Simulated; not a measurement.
# LiCaYWO6: the cost of one run

Computed with an electronic-structure code (DFT PBE, scalar-relativistic, plane waves, PAW, unless a step's input says otherwise).

2 further runs of the same task are left out: 1 that didn't finish, 1 set aside as unsound or not needed.

## 1. The structure to begin with

It takes space group F-43m (No. 216, cubic). Conventional cell: a = 8.350 Å, b = 8.350 Å, c = 8.350 Å, α = 90.00°, β = 90.00°, γ = 90.00°. K (site symmetry -43m) is surrounded by 12 O at 2.96 Å. Around Ca (site symmetry -43m) lie 12 O at 2.96 Å. Y (site symmetry -43m) is surrounded by 6 O at 2.23 Å. W (site symmetry -43m) is surrounded by 6 O at 1.95 Å. O (site symmetry 2mm) has 1 W at 1.95 Å and 1 Y at 2.23 Å as nearest neighbours.

Structure file:

```xyz
10
Lattice="0.0000 4.1749 4.1749 4.1749 0.0000 4.1749 4.1749 4.1749 0.0000" Properties=species:S:1:pos:R:3 pbc="T T T"
K     2.0874    2.0874    2.0874
Ca    6.2623    6.2623    6.2623
Y     4.1749    4.1749    4.1749
W     0.0000    0.0000    0.0000
O     1.9477    4.1749    4.1749
O     6.4021    4.1749    4.1749
O     4.1749    4.1749    6.4021
O     4.1749    4.1749    1.9477
O     4.1749    1.9477    4.1749
O     4.1749    6.4021    4.1749
```

The structure comes from the Materials Project (structure only).

## 2. One element swapped, cell strained: K → Li, first probe

What differs from the listed cell: Li takes all sites of K, and lengths are scaled by 0.960 as a first guess of the size; strain xx, yy, zz, yz, xz, xy = +2.4, +2.4, +2.4, +0.0, +0.0, +0.0 %.

input.yaml

```yaml
crystal:
  lattice:
    - [0.0, 4.1028107137, 4.1028107137]
    - [4.1028107137, 0.0, 4.1028107137]
    - [4.1028107137, 4.1028107137, 0.0]
  atoms:
    - { symbol: Li, position: [0.25, 0.25, 0.25] }
    - { symbol: Ca, position: [0.75, 0.75, 0.75] }
    - { symbol: "Y", position: [0.5, 0.5, 0.5] }
    - { symbol: W, position: [0.0, 0.0, 0.0] }
    - { symbol: O, position: [0.76674065, 0.23325935, 0.23325935] }
    - { symbol: O, position: [0.23325935, 0.76674065, 0.76674065] }
    - { symbol: O, position: [0.76674065, 0.76674065, 0.23325935] }
    - { symbol: O, position: [0.23325935, 0.23325935, 0.76674065] }
    - { symbol: O, position: [0.23325935, 0.76674065, 0.23325935] }
    - { symbol: O, position: [0.76674065, 0.23325935, 0.76674065] }
basis:
  ecutwfc: 420
kpoints:
  mp_grid: { grid: [4, 4, 4] }
hamiltonian:
  xc: pbe
scf:
  occupations: { method: gaussian, width: 0.1 }
output:
  forces: true
  stress: true
  eigenvalues: true
```

On the command line:

```sh
> dft run input.yaml --threads 2 --pin off --max-ram 2662MiB --backend cpu --events-out ev --progress --plain --runs-dir out
```

Q: Estimate wall time and peak memory on 2 threads of an x86-64 CPU, shared host.

About 2.7 s, with a peak of 0.47 GiB.
